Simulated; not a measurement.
# KBeBr6: a trial structure relaxed, part 3 of 3

Aim: relax a trial structure of KBeBr6 and see where it ends.

DFT PBE, scalar-relativistic, plane waves, PAW.

## (4) Full relaxation

The end of the coarse run is made exact in the group found at a tolerance of 0.06 Å and reduced to its primitive cell.

input.yaml reads:

```yaml
crystal:
  lattice:
    - [0.0, 5.5937801099, 5.5937801099]
    - [5.5937801099, 0.0, 5.5937801099]
    - [5.5937801099, 5.5937801099, 0.0]
  atoms:
    - { symbol: K, position: [0.0, 0.0, 0.0] }
    - { symbol: Be, position: [0.5, 0.5, 0.5] }
    - { symbol: Br, position: [0.710144035, 0.289855965, 0.289855965] }
    - { symbol: Br, position: [0.289855965, 0.710144035, 0.710144035] }
    - { symbol: Br, position: [0.289855965, 0.710144035, 0.289855965] }
    - { symbol: Br, position: [0.710144035, 0.289855965, 0.710144035] }
    - { symbol: Br, position: [0.289855965, 0.289855965, 0.710144035] }
    - { symbol: Br, position: [0.710144035, 0.710144035, 0.289855965] }
basis:
  ecutwfc: 420
kpoints:
  mp_grid: { grid: [6, 6, 6] }
hamiltonian:
  xc: pbe
scf:
  occupations: { method: gaussian, width: 0.1 }
output:
  forces: true
  stress: true
  eigenvalues: true
  write_density: true
  write_potential: true
  elf: true
  volumetric_format: npy
relax:
  adjacent_minimum: "off"
  f_tol: 0.01
  max_steps: 80
  cell: { stress_tol: 0.05 }
```

The run is started by

```sh
$ dft run input.yaml --threads 1 --pin off --max-ram 2048MiB --backend cpu --events-out ev --progress --plain --runs-dir out
```

The program printed:

```text
Warning: RAYON_NUM_THREADS=1 ignored (pool sized by the plan → 1); use --threads N
Engine: dft, aarch64-unknown-linux-gnu
Pseudopotentials: kind: paw
Pseudopotential: K, paw, valence charge 9, recommended cutoff 420 eV (normal), K.paw
Pseudopotential: Be, paw, valence charge 2, recommended cutoff 420 eV (normal), Be.paw
Pseudopotential: Br, paw, valence charge 7, recommended cutoff 420 eV (normal), Br.paw
Functional definition: PBE
  parameter kappa = 0.804
  parameter beta = 0.06672455060314922
  exchange = pbe_x(kappa = kappa, mu = beta*pi^2/3)
  correlation = pbe_c(beta = beta)
Crystal: 8 atoms, lattice volume = 350.063 Å³
Basis set: ecut = 420 eV, 6855 PW (Γ), exchange–correlation on 108×108×108 points (8 copies of the dense FFT grid, shifted against one another)
Bands: 35, of which v1, the nominal top of the filled ones, is band 27 counted from 1 (26 counted from 0)
Symmetry: 48 space group operations
Space group: Fm-3m (ITA 225), of the structure as read, at distance tolerance 7.0e-5 Å
k-points: 16 of 216
Non-local potential: K, projectors of the file, l = 0: 3, l = 1: 2, l = 2: 2
Non-local potential: Be, projectors of the file, l = 0: 2, l = 1: 2, l = 2: 1
Non-local potential: Br, projectors of the file, l = 0: 2, l = 1: 2, l = 2: 2
PAW form: soft (Blöchl's): semilocal exchange-correlation on the pseudo side does not see the compensation charge
PAW one-centre angular grid: K, 110 points (default); XC on 64 Gauss nodes
PAW one-centre angular grid: Be, 110 points (default); XC on 64 Gauss nodes
PAW one-centre angular grid: Br, 110 points (default); XC on 64 Gauss nodes
Initial density: superposition of atomic densities (neutral atoms: chi_scale 0, normalization atom), corrected by the library's trained network
Initial wavefunctions: pseudopotential atomic-orbital guess
Functional: x = pbe(κ = 0.804, μ = 0.2195149727645171), c = pbe(β = 0.06672455060314922)
SCF iter   1: F=—  HF=-18332.911563 eV  |F-HF|=—  |Δ(HF+E_count)|=         —  Δρ=1.35e-3  dr2=7.71e-3  ethr=1.77e-3  ⟨swp⟩=9.0  Hψ=3073  notcnv=0  defer=13
preconditioner: auto → LDOS  [metal: Δε(μ)=0.002 eV  Ē_g=11.135 eV  σ=0.100 eV  W_gap=0.01  n_scr=58 (ndim 8)  ℏωp=14.2 eV  f_vac=0.245  D(μ)=21.66/eV (n_scr^D=228)  β→1.0]
SCF iter   2: F=—  HF=-18332.923867 eV  |F-HF|=—  |Δ(HF+E_count)|=   1.23e-2  Δρ=6.23e-4  dr2=3.43e-3  ethr=1.45e-5  ⟨swp⟩=2.2  Hψ=1239  notcnv=0  defer=24
SCF iter   3: F=—  HF=-18332.923083 eV  |F-HF|=—  |Δ(HF+E_count)|=   7.84e-4  Δρ=2.81e-4  dr2=6.52e-4  ethr=6.48e-6  ⟨swp⟩=2.1  Hψ=960  notcnv=0  defer=24
SCF iter   4: F=—  HF=-18332.922975 eV  |F-HF|=—  |Δ(HF+E_count)|=   1.07e-4  Δρ=1.02e-4  dr2=4.52e-5  ethr=1.23e-6  ⟨swp⟩=2.0  Hψ=770  notcnv=0  defer=24
SCF iter   5: F=—  HF=-18332.922912 eV  |F-HF|=—  |Δ(HF+E_count)|=   6.34e-5  Δρ=2.67e-5  dr2=4.86e-6  ethr=8.52e-8  ⟨swp⟩=2.0  Hψ=807  notcnv=0  defer=24
SCF iter   6: F=—  HF=-18332.922912 eV  |F-HF|=—  |Δ(HF+E_count)|=   4.03e-7  Δρ=6.61e-6  dr2=2.28e-7  ethr=9.16e-9  ⟨swp⟩=2.1  Hψ=778  notcnv=0  defer=24
SCF iter   7: F=-18332.922912 eV  HF=-18332.922912 eV  |F-HF|=9.35e-9  |Δ(HF+E_count)|=   7.99e-9  Δρ=1.89e-6  dr2=2.23e-8  ethr=1.89e-10  ⟨swp⟩=17.9  Hψ=4937  notcnv=0
SCF 1 converged in 7 iterations: F = -18332.922912 eV  dr2 = 2.23e-8
relax step   1: F+E_penalty+E_count = -18332.92291245 eV  Δ(F+E_penalty+E_count) = +0.000e0 eV  max|allowed force component| = 1.211e-2 eV/Å  Δτ_max = 0.0000 Å  P = +0.302 GPa  Ω = 350.063 Å³  (7 SCF iters, dr2 threshold 1.00e-7 eV, accepted)
[... 13 lines left out ...]
relax step   2: F+E_penalty+E_count = -18332.93272160 eV  Δ(F+E_penalty+E_count) = -9.809e-3 eV  max|allowed force component| = 2.553e-2 eV/Å  Δτ_max = 0.0091 Å  P = +0.142 GPa  Ω = 356.633 Å³  energy of the carried Pulay correction = -2.485e-4 eV  (6 SCF iters, dr2 threshold 2.28e-7 eV, accepted)
[... 12 lines left out ...]
relax step   3: F+E_penalty+E_count = -18332.93748300 eV  Δ(F+E_penalty+E_count) = -4.761e-3 eV  max|allowed force component| = 4.504e-2 eV/Å  Δτ_max = 0.0250 Å  P = +0.086 GPa  Ω = 366.226 Å³  energy of the carried Pulay correction = -6.031e-4 eV  (7 SCF iters, dr2 threshold 5.01e-8 eV, accepted)
[... 9 lines left out ...]
relax step   4: F+E_penalty+E_count = -18332.93819973 eV  Δ(F+E_penalty+E_count) = -7.167e-4 eV  max|allowed force component| = 1.057e-2 eV/Å  Δτ_max = 0.0050 Å  P = -0.026 GPa  Ω = 367.568 Å³  energy of the carried Pulay correction = -6.519e-4 eV  (5 SCF iters, dr2 threshold 1.27e-7 eV, accepted)
[... 9 lines left out ...]
relax step   5: F+E_penalty+E_count = -18332.93827858 eV  Δ(F+E_penalty+E_count) = -7.884e-5 eV  max|allowed force component| = 6.678e-5 eV/Å  Δτ_max = 0.0005 Å  P = -0.001 GPa  Ω = 367.041 Å³  energy of the carried Pulay correction = -6.328e-4 eV  (5 SCF iters, dr2 threshold 6.98e-9 eV, accepted)
[... 9 lines left out ...]
relax step   6: F+E_penalty+E_count = -18332.93883138 eV  Δ(F+E_penalty+E_count) = -5.528e-4 eV  max|allowed force component| = 4.368e-5 eV/Å  Δτ_max = 0.0000 Å  P = -0.002 GPa  Ω = 367.041 Å³  stress off target by 2.12e-3 GPa  SCF on the basis re-selected at this cell (its energy is not comparable with the rows above)  (5 SCF iters)
basis re-selected at this cell: Δ(F+E_penalty+E_count) = -5.528e-4 eV, ΔP = -0.002 GPa vs the last step (what re-selecting the basis moved, of the pressure what is left beyond the Pulay correction that the steps carried, after the strain that the cell walked since its last selection, with what the two solves' SCF thresholds leave and, on support functions, any second-order correction that the steps lacked; it is no measure of the basis error at this ecutwfc). This SCF's stress stands 2.12e-3 GPa from its target on what of the cell is left free (relax.cell.stress_tol is 5.00e-2 GPa) and its largest allowed force component is 4.37e-5 eV/Å (relax.f_tol is 1.00e-2 eV/Å): within both
WARN: The input density's exchange-correlation potential varies sharply where the density is thin. Do not read a vacuum level from v_tot or v_xc, or from such a field of the output density. On a cell that repeats whose density bears no net charge and no dipole along the vacuum's axis use v_es (v_loc + v_h of the components); under efield.dipole_correction with no amplitude use v_es + v_field, which holds any external_charges[].barrier, or the levels of the report's work_function block, which leave it out; under a non-zero efield.amplitude the vacuum is tilted and has no level; on a cell that repeats and bears such a dipole with no correction it is tilted too, and efield.dipole_correction with no amplitude gives each side of its ramp a level where efield: is served; in a cell that repeats whose density bears a net charge (total_charge, or a fill off its count) it is curved and has none; of a slab under crystal.periodic whose density bears no net charge use v_es, which has a level on each side, short of where the two are joined; of another it falls or rises all the way out and has none; of a slab beside external_charges read slab_vacuum_level instead, which it has where they leave it neutral. The grid or the basis barely resolves most such structure, and the values can differ between equally converged runs; as a rule a tighter scf.convergence.dr2_threshold does not remove it. Where the density itself ripples (under the LDA too) a higher basis.ecutwfc lessens it. The files hold the spikes' plane waves up to the density's cutoff. Files: v_tot and the like, and their columns of v_z.tsv (output.write_potential); v_xc and the like, and their columns of v_comp_z.tsv (output.write_potential_components); where files of the output density stand in their place, no point of their own thin density is over the threshold below, and this is of outcome.potential() and, of a run that writes arrays (npy), the arrays of these names. Measured: with its Gaussian average of σ = 0.25 Å subtracted twice, the exchange-correlation potential is over 0.1 eV at 1912 of the grid points where the equally averaged density (valence and model cores) is under 1e-3 e/Å³, and 1.04 eV at the most among them, at an averaged density of 2.3e-4 e/Å³. See output.write_potential in the manual, Limitations
SCF converged after 5 iterations
Free energy (F): -18332.938831 eV
Harris-Foulkes:  -18332.938831 eV  (|F-HF|=0.00e0)
Internal energy: -18332.819636 eV  (E = F + TS)
E sigma→0 (E₀):  -18332.879234 eV
Entropy (-TS):   -0.119195 eV (-14.899 meV/atom)
Fermi energy:    -1.144248 eV
--- Per-component energies (eV) ---
  E_band       = -398.611061
  E_kinetic    = 1065.960299
  E_local      = -2939.652232  (includes V_loc(G=0)·N_el)
  E_nonlocal   = 437.438479
  E_hartree    = 966.937723
  E_xc         = -1733.341022
  E_vxc        = -795.802202  (∫ρ·V_xc dr)
  E_paw        = -14321.632469  (= ΣΔE_a)
  E_vpaw       = -100.430830  (= ΣTr[D̂ρ^β])
  E_aug_tail   = -0.000005  (compensation charges beyond the density's cutoff)
  E_ewald      = -1808.530409
  E_smearing   = -0.119195  (= −TS)
  E_closure    = 0.000000  (closes the sum)
  Σ components = -18332.938831   (vs F -18332.938831, Δ=0.00e0)
--- Forces (eV/Å), atoms counted from 1 ---
  atom   1  K      0.00000000    -0.00000000     0.00000000
  atom   2  Be    -0.00000000     0.00000000    -0.00000000
  atom   3  Br     0.00004368    -0.00000000    -0.00000000
  atom   4  Br    -0.00004368     0.00000000     0.00000000
  atom   5  Br    -0.00000000     0.00004368    -0.00000000
  atom   6  Br     0.00000000    -0.00004368     0.00000000
  atom   7  Br    -0.00000000    -0.00000000     0.00004368
  atom   8  Br     0.00000000     0.00000000    -0.00004368
  max |Σ_I F_I| component: 2.26e-18 eV/Å
--- Stress (GPa, compression-positive) ---
       -0.002123      -0.000000      -0.000000
       -0.000000      -0.002123      -0.000000
       -0.000000      -0.000000      -0.002123
  P = ⅓ Tr σ = -0.0021 GPa (-0.021 kbar)
--- Band table (eV; the first three rows and the last of 16) ---
  k-point 0: bands = ["-29.7576", "-15.1399", "-14.5204", "-14.5204", "-14.5204", "-14.1471", "-14.1471", "-13.2193", "-13.2193", "-13.2193", "-5.4466", "-4.0101", "-4.0101", "-4.0101", "-3.2116", "-3.2116", "-3.2116", "-1.8301", "-1.8301", "-1.8301", "-1.7953", "-1.7953", "-1.5356", "-1.5356", "-1.5356", "-1.0224", "-1.0224", "-1.0224", "3.4539", "4.6174", "5.5694", "5.6216", "5.6216", "5.6216", "5.9816"]
[... 3 lines left out ...]
--- Relaxed structure (5 steps of the walk, 5 accepted, 1 SCFs on fresh bases) ---
  F+E_penalty+E_count = -18332.93883138 eV   max|allowed force component| = 4.368e-5 eV/Å   (the final SCF, on the basis selected at the relaxed cell)
  cell:  # Å, volume = 367.0405 Å³
    - [9.295726581932956e-34, 5.682786546742014, 5.682786546742014]
    - [5.682786546742014, 3.502414891316515e-34, 5.682786546742014]
    - [5.682786546742014, 5.682786546742014, 2.0341680537575364e-34]
  atoms:
    - { symbol: K, position: [3.0042535357768545e-19, 1.066025448178884e-19, -2.035139491977869e-19] }
    - { symbol: Be, position: [0.49999999999999994, 0.49999999999999994, 0.49999999999999994] }
    - { symbol: Br, position: [0.7074881871722752, 0.29251181282772465, 0.2925118128277247] }
    - { symbol: Br, position: [0.29251181282772465, 0.7074881871722752, 0.7074881871722751] }
    - { symbol: Br, position: [0.29251181282772465, 0.7074881871722752, 0.2925118128277247] }
    - { symbol: Br, position: [0.7074881871722752, 0.29251181282772465, 0.7074881871722751] }
    - { symbol: Br, position: [0.29251181282772465, 0.29251181282772465, 0.7074881871722752] }
    - { symbol: Br, position: [0.7074881871722752, 0.7074881871722752, 0.29251181282772465] }
```

Run time: 92 s. Hardware: 1 thread of Arm Neoverse V1, shared host; peak memory 0.59 GiB.

The steps of the relaxation:

```
step  E - E(step 1) (eV/cell)  largest force component (eV/Å)  pressure (GPa)  volume (Å³)
   1                   0.0000                          0.0121            0.30       350.06
   2                  -0.0098                          0.0255            0.14       356.63
   3                  -0.0146                          0.0450            0.09       366.23
   4                  -0.0153                          0.0106           -0.03       367.57
   5                  -0.0154                          0.0001            0.00       367.04
   6                  -0.0159                          0.0000            0.00       367.04
```

Step 1 is the start. Step 6 repeats the geometry before it on a plane-wave basis chosen anew for that cell, so its energy need not be comparable with the rows above.

Lengths and angles in the start's conventional setting:

|  | before | after | change |
| --- | --- | --- | --- |
| a (Å) | 11.188 | 11.366 | +1.6 % |
| b (Å) | 11.188 | 11.366 | +1.6 % |
| c (Å) | 11.188 | 11.366 | +1.6 % |
| volume (Å³/atom) | 43.76 | 45.88 | +4.8 % |
| shortest distance (Å) | 2.351 | 2.358 | +0.3 % |
| space group (0.01 Å) | Fm-3m | Fm-3m | same |

The run keeps the 48 symmetry operations of the start, so it could not have lowered the symmetry.

The maps below are laid out on this run's own conventional cell (a, b, c = 11.366, 11.366, 11.366 Å).

Density in a lattice plane of the grid's cell (edges 11.37 and 11.37 Å, at 0.000 of the third edge), which holds K and Be and Br.

Values in e/Å³, 12 rows by 12 columns:
```
0.61 0.08 0.05 0.47 0.48 0.15 0.31 0.15 0.48 0.47 0.05 0.08
0.15 0.05 0.01 0.02 0.04 0.48 0.96 0.48 0.04 0.02 0.01 0.05
0.98 0.47 0.02 0.00 0.02 0.47 0.98 0.47 0.02 0.00 0.02 0.47
0.96 0.48 0.04 0.02 0.01 0.05 0.15 0.05 0.01 0.02 0.04 0.48
0.31 0.15 0.48 0.47 0.05 0.08 0.61 0.08 0.05 0.47 0.48 0.15
0.04 0.31 0.96 0.98 0.15 0.61 4.10 0.61 0.15 0.98 0.96 0.31
0.31 0.15 0.48 0.47 0.05 0.08 0.61 0.08 0.05 0.47 0.48 0.15
0.96 0.48 0.04 0.02 0.01 0.05 0.15 0.05 0.01 0.02 0.04 0.48
0.98 0.47 0.02 0.00 0.02 0.47 0.98 0.47 0.02 0.00 0.02 0.47
0.15 0.05 0.01 0.02 0.04 0.48 0.96 0.48 0.04 0.02 0.01 0.05
0.61 0.08 0.05 0.47 0.48 0.15 0.31 0.15 0.48 0.47 0.05 0.08
4.10 0.61 0.15 0.98 0.96 0.31 0.04 0.31 0.96 0.98 0.15 0.61
```
Columns run along the first of these edges and rows up along the second, over one cell in 12 and 12 even steps from the bottom left corner. Atoms in the plane (fractional): K at (0.00, 0.00), K at (0.50, 0.50), Be at (0.00, 0.50), Be at (0.50, 0.00), Br at (0.29, 0.00), Br at (0.79, 0.50), Br at (0.21, 0.50), Br at (0.71, 0.00), Br at (0.00, 0.29), Br at (0.50, 0.79), Br at (0.00, 0.71), Br at (0.50, 0.21).

ELF in the same plane.

Ten even steps from ' ' (0.00) to '@' (0.89):
```
@@@@**  ++@@@@**@@%%==::::::==%%@@**@@@@++  **@@
==::    ::##@@@@##::::##@@##::::##@@@@##::    ::
::....    ..==--..::%%@@%%@@%%::..--==..    ....
@@@@##==        ..**@@==  ==@@**..        ==##@@
==%%@@##::      ::##@@%%==%%@@##::      ::##@@%%
  ==@@**..        ==##@@@@@@##==        ..**@@==
%%@@%%::..--==..    ....::....    ..==--..::%%@@
@@##::::##@@@@##::    ::==::    ::##@@@@##::::##
::::==%%@@**@@@@++  **@@@@@@**  ++@@@@**@@%%==::
  ..%%@@--  ==@@++  %%@@++@@%%  ++@@==  --@@%%..
::::==%%@@**@@@@++  **@@@@@@**  ++@@@@**@@%%==::
@@##::::##@@@@##::    ::==::    ::##@@@@##::::##
%%@@%%::..--==..    ....::....    ..==--..::%%@@
  ==@@**..        ==##@@@@@@##==        ..**@@==
==%%@@##::      ::##@@%%==%%@@##::      ::##@@%%
@@@@##==        ..**@@==  ==@@**..        ==##@@
::....    ..==--..::%%@@%%@@%%::..--==..    ....
==::    ::##@@@@##::::##@@##::::##@@@@##::    ::
@@@@**  ++@@@@**@@%%==::::::==%%@@**@@@@++  **@@
++@@%%  ++@@==  --@@%%..  ..%%@@--  ==@@++  %%@@
```
Columns run along the first of these edges and rows up along the second, over one cell in 24 and 20 even steps from the bottom left corner. Atoms in the plane (fractional): K at (0.00, 0.00), K at (0.50, 0.50), Be at (0.00, 0.50), Be at (0.50, 0.00), Br at (0.29, 0.00), Br at (0.79, 0.50), Br at (0.21, 0.50), Br at (0.71, 0.00), Br at (0.00, 0.29), Br at (0.50, 0.79), Br at (0.00, 0.71), Br at (0.50, 0.21).

Both are smooth fields of the valence electrons: close to the nuclei they are not physical.

The highest ELF values outside the cores: 0.89 in the shell around Br, 0.8 Å from Br.

## (5) Results

This closing draws on all 3 parts.

| quantity | value |
| --- | --- |
| symmetry at the end (tolerance 0.05 Å) | space group Fm-3m (No. 225) |
| conventional cell | a = 11.366 Å, b = 11.366 Å, c = 11.366 Å, α = 90.00°, β = 90.00°, γ = 90.00° |
| volume | 45.88 Å³/atom |
| energy over the elements | -0.41 eV/atom |
| gap on the mesh | none (metal) |

What this shows: The space group Fm-3m (No. 225) is kept, at nearly the size of the first guess. It lies below the elements, which doesn't yet make it stable: competing phases were not computed in this session. No finished test with a distortion of lower symmetry is shown, so the end may be a saddle point. The final runs have no spin polarisation, so no magnetic state was tried and one may lie lower.
